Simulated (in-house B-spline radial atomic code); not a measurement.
**Gd: numerical settings, good and bad**

Aim: try Gd with numerical settings changed, some of them on purpose beyond sense, against a run with standard settings.

The numbers are computed with in-house B-spline radial atomic code version 1 (non-relativistic TPSS, spin-polarised, spherical fractional occupations, point nucleus, basis-set limit), except any that are marked as measured or tabulated.

### 1 Starting point

- element: gadolinium (Z = 64)
- charge: 0
- electrons: 64
- configuration: [Xe] 4f7 5d1 6s2
- Hamiltonian: non-relativistic
- nucleus: point

The outer shells:

[Xe] 4f7 5d1 6s2
```
[Xe] core
4f [↑ ][↑ ][↑ ][↑ ][↑ ][↑ ][↑ ]
5d [↑ ][  ][  ][  ][  ]
6s [↑↓]
```

Where spins are not typed, each open shell is filled with up spins first.

A run counts as converged when the orbital gradient is under the tolerance times 64 hartree (or under the basis's noise floor) and the energy moved by less than 1e-8 hartree times the root of its size. Energy differences under 3e-05 hartree are noise.

The run's settings:

```ini
Z = 64
electrons = 64.0
configuration = [Xe] 4f7 5d1 6s2
hamiltonian = nr
method = tpss,tpss
spin_polarised = True
knot_spacing = 0.22
spline_order = 8
gauss_points = 12
box_radius = 50
max_iterations = 70
damping = 0.5
damped_steps = 3
diis_vectors = 10
tolerance = 1e-08
start = Thomas-Fermi
```

This reference run was done before. Its total energy is -10823.596543 hartree, and its levels are (the highest eight at most):

```
orbital  occupation  energy (eV)  <r> (bohr)
  5s up           1      -45.219       1.416
5s down           1      -42.220       1.441
  5p up           3      -27.757       1.588
5p down           3      -25.238       1.622
  4f up           7      -14.988      0.8153
  6s up           1       -3.980       4.196
  5d up           1       -3.761       2.587
6s down           1       -3.464       4.411
```

### 2 Spline order 10; cap on iterations 75; damping (share of the old matrix) 0.8; number of damped steps 1

The run's settings:

```ini
Z = 64
electrons = 64.0
configuration = [Xe] 4f7 5d1 6s2
hamiltonian = nr
method = tpss,tpss
spin_polarised = True
knot_spacing = 0.22
spline_order = 10
gauss_points = 12
box_radius = 50
max_iterations = 75
damping = 0.8
damped_steps = 1
diis_vectors = 10
tolerance = 1e-08
start = Thomas-Fermi
```

On the command line:

```
python run_scf.py task.json out
```

The settings of every run stand in task.json; they run in order.

Main fields of the result record, rounded:

```text
{
  "status": "converged",
  "scf [iteration, energy, orbital gradient]": [
    [1, -10823.5926635, 0.0916],
    [2, -10823.5963368, 0.00253],
    [3, -10823.5960771, 0.00398],
    [4, -10823.5965164, 0.000634],
    [5, -10823.5965273, 4.73e-05],
    [6, -10823.5965273, 7.33e-06],
    [7, -10823.5965273, 1.9e-06],
    [8, -10823.5965273, 2.94e-07]
  ],
  "energy [hartree]": {"total": -10823.5965273, "kinetic": 10820.3808653, "nuclear": -25679.5073271, "coulomb": 4274.8180709, "xc": -239.288136475},
  "orbitals [hartree, bohr; first row names the columns]": [
    ["name", "occ", "eps", "<r>"],
    ["1s up", 1.0, -1731.4518, 0.023695],
    ["1s down", 1.0, -1731.4518, 0.023695],
    ["2s up", 1.0, -275.71753, 0.10088],
    ["2s down", 1.0, -275.71529, 0.10088],
    ["2p up", 3.0, -262.20316, 0.085585],
    ["2p down", 3.0, -262.20156, 0.085584],
    ["3s up", 1.0, -60.940157, 0.26043],
    ["3s down", 1.0, -60.836964, 0.26015],
    ["3p up", 3.0, -54.928081, 0.25033],
    ["3p down", 3.0, -54.830267, 0.25003],
    ["3d up", 5.0, -43.765549, 0.22235],
    ["3d down", 5.0, -43.688185, 0.22202],
    ["4s up", 1.0, -12.161975, 0.58727],
    ["4s down", 1.0, -11.933418, 0.58751],
    ["4p up", 3.0, -9.8099887, 0.6012],
    ["4p down", 3.0, -9.5775584, 0.60161],
    ["4d up", 5.0, -5.6305722, 0.6361],
    ["4d down", 5.0, -5.3922877, 0.63755],
    ["5s up", 1.0, -1.6617727, 1.4163],
    ["5s down", 1.0, -1.5515552, 1.4408],
    ["5p up", 3.0, -1.0200597, 1.5875],
    ["5p down", 3.0, -0.92749046, 1.6224],
    ["4f up", 7.0, -0.55083478, 0.8153],
    ["5d up", 1.0, -0.13822162, 2.5872],
    ["6s up", 1.0, -0.1462663, 4.1963],
    ["6s down", 1.0, -0.1273038, 4.411]
  ],
  "sum_r [bohr^k]": {"-1": 401.2423, "1": 45.54615, "2": 87.43442},
  "energy_minus_base [hartree]": 1.5515554e-05
}
```

Wall time 0.37 s (1 thread, shared host).

energy_minus_base is the energy less that of the reference run. Meta-GGA runs start from a PBE run whose iterations are not counted.

### 3 Knot spacing (logarithmic) 0.1; cap on iterations 75; convergence tolerance 1e-06

The run's settings:

```ini
Z = 64
electrons = 64.0
configuration = [Xe] 4f7 5d1 6s2
hamiltonian = nr
method = tpss,tpss
spin_polarised = True
knot_spacing = 0.1
spline_order = 8
gauss_points = 12
box_radius = 50
max_iterations = 75
damping = 0.5
damped_steps = 3
diis_vectors = 10
tolerance = 1e-06
start = Thomas-Fermi
```

Results of the run:

```text
{
  "status": "converged",
  "scf [iteration, energy, orbital gradient]": [
    [1, -10823.5926621, 0.0431],
    [2, -10823.5964378, 0.00127],
    [3, -10823.5966088, 0.000501],
    [4, -10823.5966269, 0.000285],
    [5, -10823.596626, 0.000168],
    [6, -10823.5966295, 5.72e-05],
    [7, -10823.59663, 1.59e-05]
  ],
  "energy [hartree]": {"total": -10823.59663, "kinetic": 10820.385532, "nuclear": -25679.5197106, "coulomb": 4274.82615056, "xc": -239.288601957},
  "orbitals [hartree, bohr; first row names the columns]": [
    ["name", "occ", "eps", "<r>"],
    ["1s up", 1.0, -1731.4516, 0.023695],
    ["1s down", 1.0, -1731.4516, 0.023695],
    ["2s up", 1.0, -275.71734, 0.10088],
    ["2s down", 1.0, -275.7151, 0.10088],
    ["2p up", 3.0, -262.20297, 0.085585],
    ["2p down", 3.0, -262.20136, 0.085584],
    ["3s up", 1.0, -60.939989, 0.26043],
    ["3s down", 1.0, -60.836796, 0.26015],
    ["3p up", 3.0, -54.927911, 0.25033],
    ["3p down", 3.0, -54.830096, 0.25003],
    ["3d up", 5.0, -43.765373, 0.22235],
    ["3d down", 5.0, -43.688007, 0.22202],
    ["4s up", 1.0, -12.161865, 0.58727],
    ["4s down", 1.0, -11.933321, 0.58751],
    ["4p up", 3.0, -9.8098795, 0.6012],
    ["4p down", 3.0, -9.5774533, 0.60161],
    ["4d up", 5.0, -5.6304642, 0.6361],
    ["4d down", 5.0, -5.3921675, 0.63755],
    ["5s up", 1.0, -1.661731, 1.4163],
    ["5s down", 1.0, -1.5515421, 1.4408],
    ["5p up", 3.0, -1.0200242, 1.5875],
    ["5p down", 3.0, -0.92746808, 1.6224],
    ["4f up", 7.0, -0.55073966, 0.81529],
    ["5d up", 1.0, -0.13820378, 2.5872],
    ["6s up", 1.0, -0.14626822, 4.1962],
    ["6s down", 1.0, -0.12732088, 4.4111]
  ],
  "sum_r [bohr^k]": {"-1": 401.2425, "1": 45.5458, "2": 87.43164},
  "energy_minus_base [hartree]": -8.7135817e-05
}
```

Wall time 0.78 s (1 thread, shared host).

### 4 Spline order 6; Gauss points an interval 6; box radius 25; cap on iterations 100

The run's settings:

```ini
Z = 64
electrons = 64.0
configuration = [Xe] 4f7 5d1 6s2
hamiltonian = nr
method = tpss,tpss
spin_polarised = True
knot_spacing = 0.22
spline_order = 6
gauss_points = 6
box_radius = 25.0
max_iterations = 100
damping = 0.5
damped_steps = 3
diis_vectors = 10
tolerance = 1e-08
start = Thomas-Fermi
```

Results of the run:

```text
{
  "status": "converged",
  "scf [iteration, energy, orbital gradient]": [
    [1, -10823.5926379, 0.0923],
    [2, -10823.5963073, 0.00259],
    [3, -10823.5964769, 0.000887],
    [4, -10823.5964946, 0.000374],
    [5, -10823.5964934, 0.000368],
    [6, -10823.5964971, 0.000112],
    [7, -10823.5964974, 1.43e-05],
    [8, -10823.5964974, 2.17e-06],
    [9, -10823.5964974, 2.56e-07]
  ],
  "energy [hartree]": {"total": -10823.5964974, "kinetic": 10820.3822879, "nuclear": -25679.5106108, "coulomb": 4274.81996201, "xc": -239.288136581},
  "orbitals [hartree, bohr; first row names the columns]": [
    ["name", "occ", "eps", "<r>"],
    ["1s up", 1.0, -1731.4518, 0.023695],
    ["1s down", 1.0, -1731.4518, 0.023695],
    ["2s up", 1.0, -275.71748, 0.10088],
    ["2s down", 1.0, -275.71524, 0.10088],
    ["2p up", 3.0, -262.20312, 0.085585],
    ["2p down", 3.0, -262.20151, 0.085584],
    ["3s up", 1.0, -60.940121, 0.26043],
    ["3s down", 1.0, -60.836936, 0.26015],
    ["3p up", 3.0, -54.928045, 0.25033],
    ["3p down", 3.0, -54.830237, 0.25003],
    ["3d up", 5.0, -43.765511, 0.22235],
    ["3d down", 5.0, -43.688151, 0.22202],
    ["4s up", 1.0, -12.161943, 0.58727],
    ["4s down", 1.0, -11.933385, 0.58751],
    ["4p up", 3.0, -9.8099579, 0.6012],
    ["4p down", 3.0, -9.5775224, 0.60161],
    ["4d up", 5.0, -5.6305434, 0.6361],
    ["4d down", 5.0, -5.3922508, 0.63755],
    ["5s up", 1.0, -1.6617569, 1.4163],
    ["5s down", 1.0, -1.5515694, 1.4408],
    ["5p up", 3.0, -1.0200461, 1.5875],
    ["5p down", 3.0, -0.92747415, 1.6224],
    ["4f up", 7.0, -0.55081029, 0.8153],
    ["5d up", 1.0, -0.1382187, 2.5872],
    ["6s up", 1.0, -0.1462591, 4.1963],
    ["6s down", 1.0, -0.12730336, 4.4111]
  ],
  "sum_r [bohr^k]": {"-1": 401.2424, "1": 45.54618, "2": 87.43588},
  "energy_minus_base [hartree]": 4.53935354e-05
}
```

Wall time 0.27 s (1 thread, shared host).

### 5 Configuration [Xe] 4f7 5d1 6s2 7s-1

The run's settings:

```ini
Z = 64
electrons = 65.0
configuration = [Xe] 4f7 5d1 6s2 7s-1
hamiltonian = nr
method = tpss,tpss
spin_polarised = True
knot_spacing = 0.22
spline_order = 8
gauss_points = 12
box_radius = 50
max_iterations = 60
damping = 0.5
damped_steps = 3
diis_vectors = 10
tolerance = 1e-08
start = Thomas-Fermi
```

Results of the run:

```text
{
  "status": "refused",
  "warnings": ["error: j subshells need the Dirac Hamiltonian and l > 0"]
}
```

The program refused this input: j subshells exist only with the Dirac Hamiltonian and for l above 0. 

### 6 Configuration [Xe] 4f7 5d1 6s2 7s3

The run's settings:

```ini
Z = 64
electrons = 67.0
configuration = [Xe] 4f7 5d1 6s2 7s3
hamiltonian = nr
method = tpss,tpss
spin_polarised = True
knot_spacing = 0.22
spline_order = 8
gauss_points = 12
box_radius = 50
max_iterations = 50
damping = 0.5
damped_steps = 3
diis_vectors = 10
tolerance = 1e-08
start = Thomas-Fermi
```

Results of the run:

```text
{
  "status": "refused",
  "warnings": ["error: shell 7s holds at most 1 electrons"]
}
```

Refused before any iteration: a shell is given more electrons than it can hold (2l+1 for each spin). To mend it, lower that occupation.

### 7 What each setting did

| run | outcome | iterations | energy less the reference (hartree) |
| --- | --- | --- | --- |
| reference | converged | 9 | 0 |
| spline order 10; cap on iterations 75; damping (share of the old matrix) 0.8; number of damped steps 1 | converged | 8 | below noise |
| knot spacing (logarithmic) 0.1; cap on iterations 75; convergence tolerance 1e-06 | converged | 7 | -8.71e-05 |
| spline order 6; Gauss points an interval 6; box radius 25; cap on iterations 100 | converged | 9 | +4.54e-05 |
| Configuration [Xe] 4f7 5d1 6s2 7s-1 | refused | - | - |
| Configuration [Xe] 4f7 5d1 6s2 7s3 | refused | - | - |

**Reading.** Of 5 changed inputs, 1 gave the reference energy within 3e-05 hartree, 2 converged to another value and 2 met a refusal. 
